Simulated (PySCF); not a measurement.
**C₅H₉NO₂: a tour of settings**

Which settings matter for C₅H₉NO₂ (`CNC(=O)[C@@H](C)C=O`)?

Programs: PySCF 2.14.0, with density-fitted response routines of our own. Each step states its level of theory. These are calculated values for one molecule in the gas phase, unless marked as measured. Atoms count from 0, in the outputs and in this text.

### Step 1. The molecule as given

17 atoms, charge 0, multiplicity 1; geometry from: GFN2-xTB.

Bonds of the start (Å): C0–N1 1.44, N1–C2 1.34, C2–O3 1.21, C2–C4 1.56, C4–C5 1.52, C4–C6 1.50, C6–O7 1.20, C0–H8 1.09, C0–H9 1.09, C0–H10 1.09, N1–H11 1.01, C4–H12 1.10, C5–H13 1.09, C5–H14 1.09, C5–H15 1.09, C6–H16 1.10.

### Step 2. Shielding tensors: BLYP/6-31G

What the job is given:

```
{"job": {"kind": "nmr", "xc": "BLYP", "basis": "6-31G", "pop": false, "scf": {"aux": "sto-3g", "max_cycle": 76}}, "charge": 0, "multiplicity": 1}
C      2.613098     0.653565    -0.209291
N      1.178065     0.568327    -0.341607
C      0.460661    -0.409594     0.233701
O      0.921237    -1.350152     0.835285
C     -1.069803    -0.244528     0.009950
C     -1.829568    -1.426056     0.593805
C     -1.464814     1.066378     0.613977
O     -1.132303     2.140961     0.182048
H      3.073271     0.763508    -1.191919
H      2.898106     1.502049     0.416037
H      2.960366    -0.267968     0.254715
H      0.691900     1.381707    -0.695818
H     -1.204707    -0.186663    -1.075561
H     -1.653338    -1.492685     1.664460
H     -1.480755    -2.350516     0.141671
H     -2.896645    -1.322190     0.411924
H     -2.071769     0.985888     1.533270
```

Method: GIAO BLYP/6-31G NMR shielding, non-relativistic, gas phase.

Command:

```console
OMP_NUM_THREADS=1 python probes_run.py task.json out
```

The driver reads the jobs from task.json and runs them one after another.

Output:

```text
final grid: 137800 points
cycle   1  E = -407.3267618903  dE =  7.787e-01  |g| = 1.018e+00  |ddm| = 4.213e+00
cycle   2  E = -405.5515598842  dE =  1.775e+00  |g| = 2.913e+00  |ddm| = 6.028e+00
cycle   3  E = -407.5694433178  dE = -2.018e+00  |g| = 2.263e-01  |ddm| = 5.199e+00
cycle   4  E = -407.5587322514  dE =  1.071e-02  |g| = 3.145e-01  |ddm| = 5.752e-01
cycle   5  E = -407.5808954412  dE = -2.216e-02  |g| = 4.834e-02  |ddm| = 3.639e-01
cycle   6  E = -407.5814925227  dE = -5.971e-04  |g| = 8.634e-03  |ddm| = 7.212e-02
cycle   7  E = -407.5815104012  dE = -1.788e-05  |g| = 2.795e-03  |ddm| = 1.359e-02
cycle   8  E = -407.5815121510  dE = -1.750e-06  |g| = 1.037e-03  |ddm| = 4.177e-03
cycle   9  E = -407.5815123723  dE = -2.213e-07  |g| = 4.196e-04  |ddm| = 1.371e-03
cycle  10  E = -407.5815124167  dE = -4.435e-08  |g| = 5.748e-05  |ddm| = 4.659e-04
cycle  11  E = -407.5815124172  dE = -5.351e-10  |g| = 3.402e-05  |ddm| = 1.109e-04
cycle  12  E = -407.5815124175  dE = -2.740e-10  |g| = 3.797e-06  |ddm| = 4.088e-05
converged SCF energy = -407.5815124175

GIAO shielding tensors (ppm)
atom      isotropic    diamagn.    paramagn.     s11        s22        s33       span
  0 C      159.890     239.542     -79.651    142.479    159.782    177.411     34.932
  1 N      167.106     337.898    -170.792    103.018    192.816    205.484    102.466
  2 C       84.759     249.168    -164.409     21.443    111.016    121.820    100.377
  3 O       -9.055     393.472    -402.528   -317.963    -77.506    368.303    686.265
  4 C      160.136     251.158     -91.022    149.486    163.662    167.259     17.773
  5 C      167.181     243.423     -76.241    162.622    163.820    175.102     12.479
  6 C       74.228     257.334    -183.105     -6.725    103.834    125.577    132.301
  7 O     -141.808     398.019    -539.827   -535.070   -255.095    364.742    899.812
  8 H       36.149      33.829       2.320     31.727     34.491     42.229     10.502
  9 H       36.198      33.785       2.413     31.473     34.740     42.381     10.907
 10 H       35.155      34.926       0.230     30.854     34.840     39.772      8.918
 11 H       34.533      42.018      -7.485     27.250     37.587     38.763     11.513
 12 H       36.226      39.062      -2.836     33.308     35.766     39.605      6.297
 13 H       37.171      36.501       0.670     34.423     35.775     41.315      6.892
 14 H       37.111      35.933       1.178     33.875     35.881     41.576      7.701
 15 H       37.495      35.605       1.890     34.612     35.399     42.474      7.862
 16 H       30.198      34.850      -4.652     28.201     28.989     33.404      5.203
```

Wall time 14 s (1 thread of Arm Neoverse N1, shared host); peak memory 0.46 GiB.

The run ended normally, but its values are not to be used for the molecule: the fitting basis sto-3g is not made for Coulomb and exchange fitting here.

### Step 3. Nuclear shieldings: HSE06/pcSseg-1

The job, as its differences from that of step 2:

```diff
@@ -1,2 +1,2 @@
-{"job": {"kind": "nmr", "xc": "BLYP", "basis": "6-31G", "pop": false, "scf": {"aux": "sto-3g", "max_cycle": 76}}, "charge": 0, "multiplicity": 1}
+{"job": {"kind": "nmr", "xc": "HSE06", "basis": "pcSseg-1", "pop": false, "grid": 1}, "charge": 0, "multiplicity": 1}
 C      2.613098     0.653565    -0.209291
```

Level: GIAO HSE06/pcSseg-1 NMR shielding, non-relativistic, gas phase.

Output:

```text
final grid: 63632 points
cycle   1  E = -400.4609673524  dE =  1.257e+00  |g| = 1.099e+00  |ddm| = 3.605e+00
cycle   2  E = -399.4559019618  dE =  1.005e+00  |g| = 2.486e+00  |ddm| = 3.357e+00
cycle   3  E = -400.6814984769  dE = -1.226e+00  |g| = 2.470e-01  |ddm| = 2.737e+00
cycle   4  E = -400.6925450836  dE = -1.105e-02  |g| = 1.297e-01  |ddm| = 2.948e-01
cycle   5  E = -400.6952170630  dE = -2.672e-03  |g| = 6.280e-02  |ddm| = 1.214e-01
cycle   6  E = -400.6960020586  dE = -7.850e-04  |g| = 1.053e-02  |ddm| = 5.444e-02
cycle   7  E = -400.6960218088  dE = -1.975e-05  |g| = 3.930e-03  |ddm| = 9.818e-03
cycle   8  E = -400.6960247641  dE = -2.955e-06  |g| = 8.400e-04  |ddm| = 3.311e-03
cycle   9  E = -400.6960248874  dE = -1.233e-07  |g| = 3.405e-04  |ddm| = 1.019e-03
cycle  10  E = -400.6960249123  dE = -2.493e-08  |g| = 4.523e-05  |ddm| = 2.872e-04
cycle  11  E = -400.6960249127  dE = -4.254e-10  |g| = 1.439e-05  |ddm| = 6.954e-05
converged SCF energy = -400.6960249127

GIAO shielding tensors (ppm)
atom      isotropic    diamagn.    paramagn.     s11        s22        s33       span
  0 C      158.886     243.228     -84.342    131.091    158.869    186.698     55.607
  1 N      146.941     331.510    -184.569     53.795    179.132    207.896    154.101
  2 C       19.997     249.749    -229.752    -66.637     42.116     84.510    151.147
  3 O      -58.387     401.909    -460.296   -383.711   -159.665    368.215    751.926
  4 C      130.595     255.415    -124.820    109.413    138.170    144.201     34.788
  5 C      174.195     245.184     -70.989    169.112    171.719    181.755     12.643
  6 C      -28.373     249.725    -278.098   -119.140    -47.466     81.486    200.626
  7 O     -354.978     402.456    -757.434   -975.712   -437.804    348.582   1324.293
  8 H       29.161      27.768       1.392     23.953     27.282     36.247     12.294
  9 H       29.268      28.028       1.240     23.824     27.493     36.488     12.664
 10 H       27.553      28.929      -1.376     22.934     27.948     31.776      8.842
 11 H       25.541      37.164     -11.623     17.075     28.489     31.059     13.984
 12 H       28.796      33.624      -4.828     24.402     30.391     31.594      7.193
 13 H       29.990      30.097      -0.107     25.770     28.372     35.828     10.058
 14 H       30.058      29.481       0.577     25.854     28.440     35.881     10.027
 15 H       30.573      28.626       1.948     26.374     27.921     37.425     11.051
 16 H       21.919      29.301      -7.382     19.346     20.800     25.612      6.266
```

It took 53 s on 1 thread of Arm Neoverse N1, shared host; peak memory 0.93 GiB.

The references, computed at this level on geometries of the same kind, shield at (ppm): ¹H TMS 31.72, ¹³C TMS 186.2, ¹⁵N NH3 267.3, ¹⁷O H2O 335.7. Their shielding less the atom's gives the shift. The references are single molecules in the gas phase, so shifts against H2O, NH3, PH3, H3PO4 or CFCl3 are not on the usual liquid scales and can be off by tens of ppm. Atoms listed in one row are averaged.

```
        atoms                              environment  σ (ppm)  δ (ppm)
           C6                 aldehyde carbonyl carbon    -28.4    214.6
           C2                    amide carbonyl carbon     20.0    166.2
           C4                   sp3 CH α to a carbonyl    130.6     55.6
           C0                methyl carbon bonded to N    158.9     27.3
           C5                            methyl carbon    174.2     12.0
          H16  hydrogen on an aldehyde carbonyl carbon    21.92     9.80
          H11       hydrogen on an amide-type nitrogen    25.54     6.18
  H8, H9, H10  hydrogen on a methyl carbon bonded to N    28.66     3.06
          H12    hydrogen on an sp3 CH α to a carbonyl    28.80     2.92
H13, H14, H15              hydrogen on a methyl carbon    30.21     1.51
           N1                      amide-type nitrogen    146.9    120.4
           O7                          aldehyde oxygen   -355.0    690.7
           O3               amide-type carbonyl oxygen    -58.4    394.1
```

### Step 4. Indirect couplings: KT3/3-21G

The job, as its differences from that of step 3:

```diff
@@ -1,2 +1,2 @@
-{"job": {"kind": "nmr", "xc": "HSE06", "basis": "pcSseg-1", "pop": false, "grid": 1}, "charge": 0, "multiplicity": 1}
+{"job": {"kind": "j", "xc": "KT3", "basis": "3-21G", "scf": {"aux": "def2-qzvpp-jkfit"}}, "charge": 0, "multiplicity": 1}
 C      2.613098     0.653565    -0.209291
```

Method: KT3/3-21G indirect spin-spin coupling, non-relativistic, gas phase.

Output:

```text
final grid: 137800 points
cycle   1  E = -404.5408537053  dE =  1.060e+00  |g| = 1.210e+00  |ddm| = 4.133e+00
cycle   2  E = -402.4954017050  dE =  2.045e+00  |g| = 3.211e+00  |ddm| = 6.232e+00
cycle   3  E = -404.8002565271  dE = -2.305e+00  |g| = 4.027e-01  |ddm| = 5.466e+00
cycle   4  E = -404.8236505360  dE = -2.339e-02  |g| = 2.812e-01  |ddm| = 7.569e-01
cycle   5  E = -404.8360499448  dE = -1.240e-02  |g| = 1.507e-01  |ddm| = 3.944e-01
cycle   6  E = -404.8409295325  dE = -4.880e-03  |g| = 2.569e-02  |ddm| = 1.770e-01
cycle   7  E = -404.8410554742  dE = -1.259e-04  |g| = 9.994e-03  |ddm| = 3.123e-02
cycle   8  E = -404.8410788452  dE = -2.337e-05  |g| = 2.152e-03  |ddm| = 1.169e-02
cycle   9  E = -404.8410798477  dE = -1.003e-06  |g| = 4.135e-04  |ddm| = 3.565e-03
cycle  10  E = -404.8410798914  dE = -4.372e-08  |g| = 9.533e-05  |ddm| = 6.873e-04
cycle  11  E = -404.8410798937  dE = -2.305e-09  |g| = 3.014e-05  |ddm| = 1.522e-04
cycle  12  E = -404.8410798940  dE = -2.315e-10  |g| = 6.627e-06  |ddm| = 4.331e-05
converged SCF energy = -404.8410798940

Indirect spin-spin couplings (Hz)
  i      j    bonds     total        FC       PSO       DSO        SD
  0 C    1 N    1     -8.472    -8.030    -0.001    -0.104    -0.337
  0 C    2 C    2     -1.046    -0.837    -0.201    -0.008         -
  0 C    3 O    3     -0.245    -0.527     0.281     0.001         -
  0 C    4 C    3      0.632     0.694     0.004    -0.066         -
  0 C    5 C    4      0.365     0.405     0.022    -0.062         -
  0 C    8 H    1    107.446   105.946     0.712     0.787         -
  0 C    9 H    1    106.844   105.339     0.710     0.796         -
  0 C   10 H    1    108.590   107.187     0.560     0.843         -
  0 C   11 H    2      1.181     1.422     0.166    -0.406         -
  0 C   12 H    4     -0.296    -0.138     0.076    -0.234         -
  0 C   13 H    5     -0.173    -0.042     0.073    -0.204         -
  0 C   15 H    5      0.329     0.491     0.109    -0.270         -
  0 C   16 H    5     -0.194    -0.041     0.096    -0.249         -
  1 N    2 C    1    -10.344   -12.358     2.218    -0.155    -0.049
  1 N    3 O    2      0.169     1.364    -1.974    -0.011     0.790
  1 N    4 C    2     -5.316    -5.449     0.138    -0.024     0.018
  1 N    5 C    3     -0.125    -0.146    -0.003     0.025    -0.001
  1 N    6 C    3      0.130     0.197    -0.025    -0.019    -0.022
  1 N    7 O    4      0.873     0.991    -0.109     0.013    -0.022
  1 N    8 H    2      0.048     0.170    -0.151     0.032    -0.003
  1 N    9 H    2      1.216     1.310    -0.142     0.036     0.012
  1 N   10 H    2      1.810     1.950    -0.148     0.007     0.001
  1 N   11 H    1    -66.974   -64.749    -1.712    -0.586     0.074
  1 N   12 H    3     -0.569    -0.536     0.039    -0.084     0.012
  1 N   13 H    4      0.170     0.097    -0.030     0.100     0.003
  1 N   15 H    4     -0.359    -0.421    -0.062     0.122     0.002
  1 N   16 H    4     -0.581    -0.643    -0.041     0.102     0.002
  2 C    3 O    1     23.631    15.590     8.213    -0.172         -
  2 C    4 C    1     26.214    26.480    -0.637     0.371         -
  2 C    5 C    2     -1.165    -1.170    -0.059     0.064         -
  2 C    6 C    2     -3.044    -3.160    -0.006     0.122         -
  2 C    7 O    3     -1.173    -0.810    -0.348    -0.014         -
  2 C    8 H    3      3.242     3.556     0.016    -0.330         -
  2 C    9 H    3      1.441     1.710    -0.029    -0.240         -
  2 C   10 H    3      2.772     3.027    -0.446     0.190         -
  2 C   11 H    2      1.881     2.958    -0.873    -0.203         -
  2 C   12 H    2     -6.394    -6.631    -0.103     0.341         -
  2 C   13 H    3      1.563     1.565    -0.172     0.170         -
  2 C   14 H    3      1.646     1.619    -0.160     0.187         -
  2 C   15 H    3      7.396     7.560     0.124    -0.288         -
  2 C   16 H    3      1.265     1.247     0.060    -0.042         -
  3 O    4 C    2     -0.854    -1.571     0.715     0.002         -
  3 O    5 C    3     -0.607    -0.674     0.084    -0.017         -
  3 O    6 C    3     -0.579    -0.327    -0.271     0.019         -
  3 O    8 H    4     -0.266    -0.583     0.161     0.156         -
  3 O    9 H    4     -0.457    -0.740     0.164     0.118         -
  3 O   10 H    4      0.243     0.200     0.268    -0.225         -
  3 O   11 H    3      2.023     0.496     1.136     0.391         -
  3 O   12 H    3     -0.030    -0.432     0.207     0.195         -
  3 O   15 H    4     -0.305    -0.461    -0.031     0.187         -
  3 O   16 H    4     -0.229    -0.201    -0.118     0.090         -
  4 C    5 C    1     29.580    29.525    -0.192     0.246         -
  4 C    6 C    1     22.619    23.882    -1.579     0.316         -
  4 C    7 O    2      1.132    -0.655     1.774     0.013         -
  4 C    8 H    4     -0.291    -0.144     0.085    -0.231         -
  4 C    9 H    4     -0.498    -0.352     0.083    -0.229         -
  4 C   10 H    4     -0.411    -0.247     0.077    -0.241         -
  4 C   11 H    3      0.046    -0.101    -0.184     0.331         -
  4 C   12 H    1    112.780   110.494     0.960     1.326         -
  4 C   13 H    2     -4.773    -4.896     0.103     0.019         -
  4 C   14 H    2     -3.703    -3.839     0.121     0.015         -
  4 C   15 H    2     -2.034    -2.106     0.090    -0.017         -
  4 C   16 H    2     19.079    19.367    -0.261    -0.026         -
  5 C    6 C    2     -0.071    -0.050    -0.067     0.045         -
  5 C    7 O    3     -0.030    -0.189     0.115     0.045         -
  5 C   12 H    2     -2.809    -2.837     0.109    -0.081         -
  5 C   13 H    1    104.878   103.101     0.932     0.844         -
  5 C   14 H    1    106.283   104.553     0.913     0.816         -
  5 C   15 H    1    101.829    99.981     1.052     0.795         -
  5 C   16 H    3      1.449     1.288    -0.030     0.191         -
  6 C    7 O    1     26.893    13.054    13.958    -0.119         -
  6 C   12 H    2     -5.323    -5.187    -0.237     0.100         -
  6 C   13 H    3      2.551     2.573    -0.198     0.176         -
  6 C   14 H    3      9.794    10.009     0.116    -0.330         -
  6 C   15 H    3      1.682     1.650    -0.119     0.151         -
  6 C   16 H    1    126.372   125.820    -0.668     1.220         -
  7 O    9 H    6     -0.214    -0.140    -0.059    -0.015         -
  7 O   11 H    5      0.610     0.887     0.131    -0.409         -
  7 O   12 H    3     -1.546    -2.108     0.551     0.011         -
  7 O   13 H    4      0.633     0.177     0.298     0.159         -
  7 O   15 H    4      0.461     0.124     0.202     0.134         -
  7 O   16 H    2     -0.273    -3.592     3.015     0.303         -
  8 H    9 H    2    -13.807   -12.464     1.081    -2.424         -
  8 H   10 H    2    -16.539   -15.189     0.952    -2.302         -
  8 H   11 H    3      0.430     0.992     0.250    -0.812         -
  8 H   13 H    6     -0.538     0.047     0.375    -0.959         -
  8 H   14 H    6     -0.424    -0.016     0.244    -0.652         -
  8 H   15 H    6     -0.491     0.044     0.375    -0.910         -
  8 H   16 H    6     -0.643     0.054     0.437    -1.134         -
  9 H   10 H    2    -16.394   -15.092     0.934    -2.236         -
  9 H   11 H    3      1.152     1.583     0.103    -0.534         -
  9 H   12 H    5      0.294     0.952     0.436    -1.093         -
  9 H   13 H    6     -0.398    -0.003     0.222    -0.618         -
  9 H   14 H    6     -0.523     0.041     0.369    -0.933         -
  9 H   15 H    6     -0.591    -0.038     0.388    -0.941         -
  9 H   16 H    6     -0.330     0.071     0.190    -0.592         -
 10 H   11 H    3      8.289    10.474     1.165    -3.350         -
 10 H   12 H    5     -0.568     0.047     0.388    -1.003         -
 10 H   13 H    6     -0.326     0.013     0.194    -0.533         -
 10 H   14 H    6     -0.295    -0.001     0.169    -0.464         -
 10 H   15 H    6     -0.585    -0.014     0.414    -0.986         -
 10 H   16 H    6     -0.562    -0.020     0.345    -0.887         -
 11 H   12 H    4      0.424    -0.534    -0.729     1.687         -
 11 H   13 H    5     -0.695    -0.007     0.451    -1.139         -
 11 H   14 H    5     -0.656    -0.010     0.457    -1.102         -
 11 H   15 H    5     -0.357     0.167     0.449    -0.972         -
 11 H   16 H    5     -0.777     0.055     0.379    -1.210         -
 12 H   13 H    3     10.335    11.794     1.081    -2.540         -
 12 H   14 H    3      2.401     2.446     0.010    -0.055         -
 12 H   15 H    3      2.847     2.995     0.062    -0.210         -
 12 H   16 H    3      0.883     2.172     0.851    -2.140         -
 13 H   14 H    2    -17.300   -16.189     0.915    -2.027         -
 13 H   15 H    2    -15.137   -13.888     1.019    -2.268         -
 13 H   16 H    4      0.659    -0.202    -0.631     1.491         -
 14 H   15 H    2    -16.219   -14.912     1.021    -2.327         -
 14 H   16 H    4     -1.221    -0.434     0.669    -1.456         -
 15 H   16 H    4      0.368    -0.087    -0.329     0.784         -
```

Wall time 21 s (1 thread of Arm Neoverse N1, shared host); peak memory 0.48 GiB.

The basis is not made for couplings: without tight functions at the nuclei these values are rough.

A choice of the couplings up to four bonds, sorted by the number of bonds, with means over like pairs; isotopes 13C, 1H, 15N, 17O:

```
   pair  bonds  J (Hz)  Fermi contact (Hz)  dihedral (°)
 C6–H16      1   126.4               125.8             –
 C4–H12      1   112.8               110.5             –
  C0–H8      1   107.6               106.2             –
 C5–H13      1   104.3               102.5             –
 N1–H11      1   -67.0               -64.7             –
  C4–C5      1    29.6                29.5             –
  C6–O7      1    26.9                13.1             –
  C2–C4      1    26.2                26.5             –
  C2–O3      1    23.6                15.6             –
 C4–H16      2    19.1                19.4             –
H13–H14      2   -16.2               -15.0             –
  H8–H9      2   -15.6               -14.2             –
 C2–H12      2    -6.4                -6.6             –
 C6–H12      2    -5.3                -5.2             –
  N1–C4      2    -5.3                -5.4             –
 C4–H13      2    -3.5                -3.6             –
  C2–C6      2    -3.0                -3.2             –
 C5–H12      2    -2.8                -2.8             –
H12–H13      3     5.2                 5.7             –
 C6–H13      3     4.7                 4.7             –
 C2–H13      3     3.5                 3.6             –
 H8–H11      3     3.3                 4.3             –
  C2–H8      3     2.5                 2.8             –
 O3–H11      3     2.0                 0.5          -171
 O7–H12      3    -1.5                -2.1           -45
 C5–H16      3     1.4                 1.3            13
 C2–H16      3     1.3                 1.2          -110
```

The spin-dipole term was solved for some atoms only; pairs without it lack that part.

The response was solved for the nuclei of C, H, N alone, so couplings that need other nuclei can be missing.

Quadrupole couplings from the field gradients of the same density:

```
atom  isotope  eQq/h (MHz)     η
  O7      17O         10.5  0.43
  O3      17O        7.656  0.20
  N1      14N       -4.294  0.15
```

Joined with the shifts from before (HSE06/pcSseg-1, unscaled), the couplings predict the line list below for 600 MHz.

¹H NMR δ 9.80 (s, 1H), 6.18 (br, 1H), 3.06 (d, J = 3.3 Hz, 3H), 2.92 (q, J = 5.2 Hz, 1H), 1.51 (d, J = 5.2 Hz, 3H).

[end of part 1 of 2]
